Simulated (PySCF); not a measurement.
# InCl (SMILES [Cl][In]): M06-2X/def2-TZVPPD (core potential)

Aim: the vertical singlet–triplet gap of InCl at M06-2X/def2-TZVPPD (core potential), from 2 runs. Input form: a Python script.

The calculation is run with PySCF 2.14.0.

4 further runs of the same task are left out: 4 set aside as unsound or not needed. Runs told in other sessions of the task aren't counted.

## 1. The structure to begin with

InCl: 2 atoms, total charge 0, spin state singlet. As SMILES, `[Cl][In]`. The shape comes from GFN2-xTB, which is rough for such elements, and wasn't checked as a minimum.

Bond lengths: Cl1–In2 2.386 Å.

## 2. A single-point energy at M06-2X/def2-TZVPPD (core potential)

Contents of geometry.xyz:

```xyz
2

Cl     0.000000     0.000000     0.000000
In     0.000000     0.000000     2.385660
```

Contents of input.py:

```python
# InCl
from pyscf import gto, dft

system = gto.M(
    atom='geometry.xyz',
    verbose=4,
    max_memory=1860,
    basis='def2-tzvppd',
    ecp={'In': 'def2-svp'},
    spin=0,
)

mf = dft.RKS(system, xc='m06-2x')
mf.conv_tol = 1e-10
mf.grids.level = 5
mf.kernel()
if not mf.converged:
    mf = mf.newton().run(mf.mo_coeff, mf.mo_occ)

energy = mf.e_tot
print(f'total energy: {energy:.8f} hartree')
```

On the command line:

```sh
OMP_NUM_THREADS=1 python input.py
```

The program printed:

```text
PySCF version 2.14.0

[INPUT] num. atoms = 2
[INPUT] num. electrons = 38
[INPUT] charge = 0
[INPUT] spin (= nelec alpha-beta = 2S) = 0
[INPUT] symmetry False subgroup None
[INPUT] Mole.unit = angstrom
[INPUT] Symbol           X                Y                Z      unit          X                Y                Z       unit  Magmom
[INPUT]  1 Cl     0.000000000000   0.000000000000   0.000000000000 AA    0.000000000000   0.000000000000   0.000000000000 Bohr   0.0
[INPUT]  2 In     0.000000000000   0.000000000000   2.385660000000 AA    0.000000000000   0.000000000000   4.508244026330 Bohr   0.0

nuclear repulsion = 79.1882599777169
number of shells = 35
number of NR pGTOs = 169
number of NR cGTOs = 107
basis = def2-tzvppd
ecp = {'In': 'def2-svp'}

[... 56 lines left out ...]
converged SCF energy = -650.346715358406
total energy: -650.34671536 hartree
```

It took 17 s on 1 thread of Arm Neoverse V2, shared host; peak memory 0.59 GiB.

## 3. The triplet at the same level

Contents of input.py:

```python
from pyscf import gto, dft

system = gto.M(
    atom=[
    ('Cl', (0.000000, 0.000000, 0.000000)),
    ('In', (0.000000, 0.000000, 2.385660)),
],
    max_memory=1860,
    basis='def2-tzvppd',
    spin=2,
    ecp={'In': 'def2-svp'},
    verbose=4,
)

myscf = dft.UKS(system, xc='m06-2x')
myscf.conv_tol = 1e-10
myscf.grids.level = 5
myscf.kernel()
if not myscf.converged:
    myscf = myscf.newton().run(myscf.mo_coeff, myscf.mo_occ)

e_final = myscf.e_tot
print(f'total energy: {e_final:.8f} hartree')
```

On the command line:

```sh
OMP_NUM_THREADS=1 python input.py
```

The program printed:

```text
PySCF version 2.14.0

[INPUT] num. atoms = 2
[INPUT] num. electrons = 38
[INPUT] charge = 0
[INPUT] spin (= nelec alpha-beta = 2S) = 2
[INPUT] symmetry False subgroup None
[INPUT] Mole.unit = angstrom
[INPUT] Symbol           X                Y                Z      unit          X                Y                Z       unit  Magmom
[INPUT]  1 Cl     0.000000000000   0.000000000000   0.000000000000 AA    0.000000000000   0.000000000000   0.000000000000 Bohr   0.0
[INPUT]  2 In     0.000000000000   0.000000000000   2.385660000000 AA    0.000000000000   0.000000000000   4.508244026330 Bohr   0.0

nuclear repulsion = 79.1882599777169
number of shells = 35
number of NR pGTOs = 169
number of NR cGTOs = 107
basis = def2-tzvppd
ecp = {'In': 'def2-svp'}

[... 33 lines left out ...]
[... the frontier-level lines of each cycle are left out ...]
[... 9 lines left out ...]
[... 11 lines left out ...]
[... 11 lines left out ...]
[... 11 lines left out ...]
[... 11 lines left out ...]
[... 5 lines left out ...]

cycle= 11 E= -650.225612235151  delta_E= -6.35e-09  |g|= 1.47e-05  |ddm|= 0.000268


cycle= 12 E= -650.225612235382  delta_E= -2.31e-10  |g|= 5.67e-06  |ddm|= 5.08e-05


cycle= 13 E= -650.225612235408  delta_E= -2.66e-11  |g|= 1.8e-06  |ddm|= 2.01e-05


Extra cycle  E= -650.225612235412  delta_E= -3.41e-12  |g|= 1.24e-06  |ddm|= 5.06e-06
converged SCF energy = -650.225612235412  <S^2> = 2.0061097  2S+1 = 3.0040704
total energy: -650.22561224 hartree
```

Run time: 38 s. Hardware: 1 thread of Arm Neoverse V2, shared host; peak memory 0.6 GiB.

## 4. Summary of results

At M06-2X/def2-TZVPPD (core potential):

| quantity | value |
| --- | --- |
| singlet: total energy | -650.34672 Eh |
| singlet: dipole moment | 3.50 D |
| singlet: HOMO energy | -7.99 eV |
| singlet: LUMO energy | -1.15 eV |
| singlet: HOMO–LUMO gap | 6.84 eV |
| triplet: total energy | -650.22561 Eh |
| triplet: dipole moment | 2.44 D |
| triplet: HOMO energy (highest over α and β) | -4.95 eV |
| triplet: ⟨S²⟩ | 2.006 |
| vertical energy of the triplet above the singlet | 3.295 eV |

**Reading.** At this shape the triplet lies 3.30 eV (318 kJ/mol) above the singlet.
